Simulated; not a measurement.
# ReB2: a trial structure relaxed, part 4 of 4

Aim: relax ReB2 from this start, Fe2P type (P-62m, No. 189), and see where it ends.

DFT PBE, scalar-relativistic, plane waves, PAW. Earlier steps stand in the parts before.

## 5. Variant: xc rpbe, ecutwfc left out

input.yaml reads:

```yaml
crystal:
  lattice:
    - [5.9340699523, 0.0, 0.0]
    - [-2.9670349762, 5.1390553266, 0.0]
    - [0.0, 0.0, 2.9823759762]
  atoms:
    - { symbol: Re, position: [0.3333333333, 0.6666666667, 0.0] }
    - { symbol: Re, position: [0.6666666667, 0.3333333333, 0.0] }
    - { symbol: Re, position: [0.0, 0.0, 0.5] }
    - { symbol: B, position: [0.2702053349, 0.0, 0.0] }
    - { symbol: B, position: [0.7297946651, 0.7297946651, 0.0] }
    - { symbol: B, position: [0.0, 0.2702053349, 0.0] }
    - { symbol: B, position: [0.3970862608, 0.0, 0.5] }
    - { symbol: B, position: [0.6029137392, 0.6029137392, 0.5] }
    - { symbol: B, position: [0.0, 0.3970862608, 0.5] }
kpoints:
  mp_grid: { grid: [6, 6, 12] }
hamiltonian:
  xc: rpbe
scf:
  occupations: { method: gaussian, width: 0.1 }
output:
  forces: true
  eigenvalues: true
  stress: true
```

Launch:

```
dft run input.yaml --threads 1 --pin off --max-ram 2560MiB --backend cpu --events-out ev --progress --plain --runs-dir out
```

Standard output, shortened:

```text
Warning: RAYON_NUM_THREADS=1 ignored (pool sized by the plan → 1); use --threads N
[...]
Pseudopotentials: kind: paw
Pseudopotential: Re, paw, valence charge 15, recommended cutoff 420 eV (normal), Re.paw
Pseudopotential: B, paw, valence charge 3, recommended cutoff 420 eV (normal), B.paw
Functional definition: RPBE
[...]
Crystal: 9 atoms, lattice volume = 90.949 Å³
[...]
  atom   5  B      0.02946268     0.05103086     0.00000000
  atom   6  B      0.02946268    -0.05103086     0.00000000
  atom   7  B      0.06910938     0.00000000     0.00000000
  atom   8  B     -0.03455469    -0.05985048     0.00000000
[...]
--- Stress (GPa, compression-positive) ---
        3.384480      -0.000000       0.000000
       -0.000000       3.384480       0.000000
        0.000000       0.000000       4.392834
  P = ⅓ Tr σ = 3.7206 GPa (37.206 kbar)
--- Band table (eV; the first three rows and the last of 49) ---
[...]
```

Run time: 6.9 s. Hardware: 1 thread of Intel Xeon 6975P-C (Granite Rapids), shared host; peak memory 0.43 GiB.

```
    run     ending   energy change  pressure (GPa)  gap (eV)  force (eV/Å)  cycles   time
 step 4  converged               -             0.0      0.00          0.00       -   51 s
variant  converged  not comparable             3.7      0.00          0.07       7  6.9 s
```

A change of functional puts the total energy on another scale; the pressure goes from 0.0 to 3.7 GPa and the largest force goes from 0.00 to 0.07 eV/Å. At this fixed cell a higher pressure means that this functional prefers a larger volume than the reference.

## 6. Results

What follows sums up all 4 parts. Changes of volume or cell count from the first structure of part 1.

Formation energies count from the elements, computed with the same settings in runs not shown here.

| quantity | value |
| --- | --- |
| cell | a = 5.934 Å, b = 5.934 Å, c = 2.982 Å, α = 90.00°, β = 90.00°, γ = 120.00° |
| space group | P-62m (No. 189) |
| volume | 10.11 Å³/atom |
| gap on the mesh | none (metal) |
| formation energy from the elements | +0.095 eV/atom |

What this shows: The space group stayed P-62m, and from the first guess the volume went from 8.45 to 10.11 Å³/atom. The formation energy of +0.10 eV/atom is positive, so the elements lie lower than this structure; another structure of the compound can lie lower. Spin-orbit coupling is left out for Re.
